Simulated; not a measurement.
# Cs16S7O: the cost of one run

Program: an electronic-structure code. Level of theory: DFT, PBE, plane-wave PAW, default files, scalar-relativistic, as far as a step names no other. These are calculated values, not measurements.

## Step 1: Starting point

It takes space group Cm (No. 8, monoclinic). Conventional cell: a = 17.142 Å, b = 10.766 Å, c = 13.465 Å, α = 90.00°, β = 129.53°, γ = 90.00°. Around Cs (site symmetry m) lie 5 S at 3.57 to 3.96 Å and 6 Cs at 4.01 to 4.28 Å. Cs (site symmetry m) has 1 O at 3.57 Å and 4 S at 3.67 to 3.96 Å and 6 Cs at 4.01 to 4.28 Å as nearest neighbours. Cs (site symmetry 1) is surrounded by 4 S at 3.57 to 3.96 Å and 1 O at 3.96 Å and 6 Cs at 4.01 to 4.28 Å. Around Cs (site symmetry 1) lie 4 S at 3.57 to 3.96 Å and 1 O at 3.67 Å and 6 Cs at 4.01 to 4.28 Å. Cs (site symmetry m) is surrounded by 1 O at 3.38 Å and 3 S at 3.40 to 3.41 Å. Around Cs (site symmetry m) lie 4 S at 3.38 to 3.41 Å. Only part of the 18 independent sites is listed.

Coordinates:

```cif
data_structure
_symmetry_space_group_name_H-M 'Cm'
_symmetry_Int_Tables_number 8
_cell_length_a 17.1420
_cell_length_b 10.7660
_cell_length_c 13.4652
_cell_angle_alpha 90.000
_cell_angle_beta 129.534
_cell_angle_gamma 90.000
_cell_volume 1916.56
loop_
_atom_site_label
_atom_site_type_symbol
_atom_site_symmetry_multiplicity
_atom_site_Wyckoff_symbol
_atom_site_fract_x
_atom_site_fract_y
_atom_site_fract_z
_atom_site_occupancy
Cs1 Cs 2 a 0.52480 0.50000 0.82520 1
Cs2 Cs 2 a 0.52480 0.00000 0.82520 1
Cs3 Cs 4 b 0.55040 0.25000 0.32520 1
Cs4 Cs 2 a 0.69960 0.00000 0.67480 1
Cs5 Cs 2 a 0.19960 0.00000 0.67480 1
Cs6 Cs 4 b 0.22520 0.25000 0.17480 1
Cs7 Cs 2 a 0.26275 0.50000 0.42570 1
Cs8 Cs 2 a 0.26275 0.00000 0.42570 1
Cs9 Cs 4 b 0.41295 0.75000 0.92570 1
Cs10 Cs 2 a 0.83705 0.50000 0.07430 1
Cs11 Cs 2 a 0.33705 0.50000 0.07430 1
Cs12 Cs 4 b 0.48725 0.25000 0.57430 1
O1 O 2 a 0.05305 0.50000 0.11210 1
S1 S 2 a 0.05305 0.00000 0.11210 1
S2 S 4 b 0.30905 0.75000 0.61210 1
S3 S 2 a 0.44095 0.00000 0.38790 1
S4 S 2 a 0.44095 0.50000 0.38790 1
S5 S 4 b 0.69695 0.25000 0.88790 1
```

Atom 17 of the input is the impurity.

## Step 2: First run, atoms as given

input.yaml reads:

```yaml
crystal:
  lattice:
    - [0.0, 5.383, 10.385]
    - [8.571, 0.0, 10.385]
    - [8.571, 5.383, 0.0]
  atoms:
    - { symbol: Cs, position: [0.1996, 0.9752, 0.0504] }
    - { symbol: Cs, position: [0.6996, 0.4752, 0.5504] }
    - { symbol: Cs, position: [0.4752, 0.1996, 0.2748] }
    - { symbol: Cs, position: [0.9752, 0.6996, 0.7748] }
    - { symbol: Cs, position: [0.0248, 0.3004, 0.2252] }
    - { symbol: Cs, position: [0.5248, 0.8004, 0.7252] }
    - { symbol: Cs, position: [0.3004, 0.5248, 0.4496] }
    - { symbol: Cs, position: [0.8004, 0.0248, 0.9496] }
    - { symbol: Cs, position: [0.33705, 0.23725, 0.91295] }
    - { symbol: Cs, position: [0.83705, 0.73725, 0.41295] }
    - { symbol: Cs, position: [0.23725, 0.83705, 0.51275] }
    - { symbol: Cs, position: [0.73725, 0.33705, 0.01275] }
    - { symbol: Cs, position: [0.26275, 0.66295, 0.98725] }
    - { symbol: Cs, position: [0.76275, 0.16295, 0.48725] }
    - { symbol: Cs, position: [0.16295, 0.26275, 0.58705] }
    - { symbol: Cs, position: [0.66295, 0.76275, 0.08705] }
    - { symbol: O, position: [0.44095, 0.44695, 0.80905] }
    - { symbol: S, position: [0.94095, 0.94695, 0.30905] }
    - { symbol: S, position: [0.44695, 0.94095, 0.30305] }
    - { symbol: S, position: [0.94695, 0.44095, 0.80305] }
    - { symbol: S, position: [0.05305, 0.55905, 0.19695] }
    - { symbol: S, position: [0.55305, 0.05905, 0.69695] }
    - { symbol: S, position: [0.05905, 0.05305, 0.69095] }
    - { symbol: S, position: [0.55905, 0.55305, 0.19095] }
kpoints:
  mp_grid: { grid: [2, 2, 2] }
scf:
  occupations: { method: fermi_dirac, width: 0.01 }
hamiltonian:
  xc: pbe
  pseudopotentials: { kind: paw }
output:
  forces: true
  stress: true
  populations: true
  efg:
    quadrupole_moments_barn: { Cs: -0.00343, O: -0.02558, S: -0.0694 }
    contact_densities: true
```

Run with:

```console
$ dft run input.yaml --threads 1 --pin off --max-ram 3072MiB --backend cpu --events-out ev --progress --plain --runs-dir out
```

Q: Estimate wall time and peak memory on 1 thread of Arm Neoverse V1, shared host.

About 87 s, with a peak of 1.5 GiB.
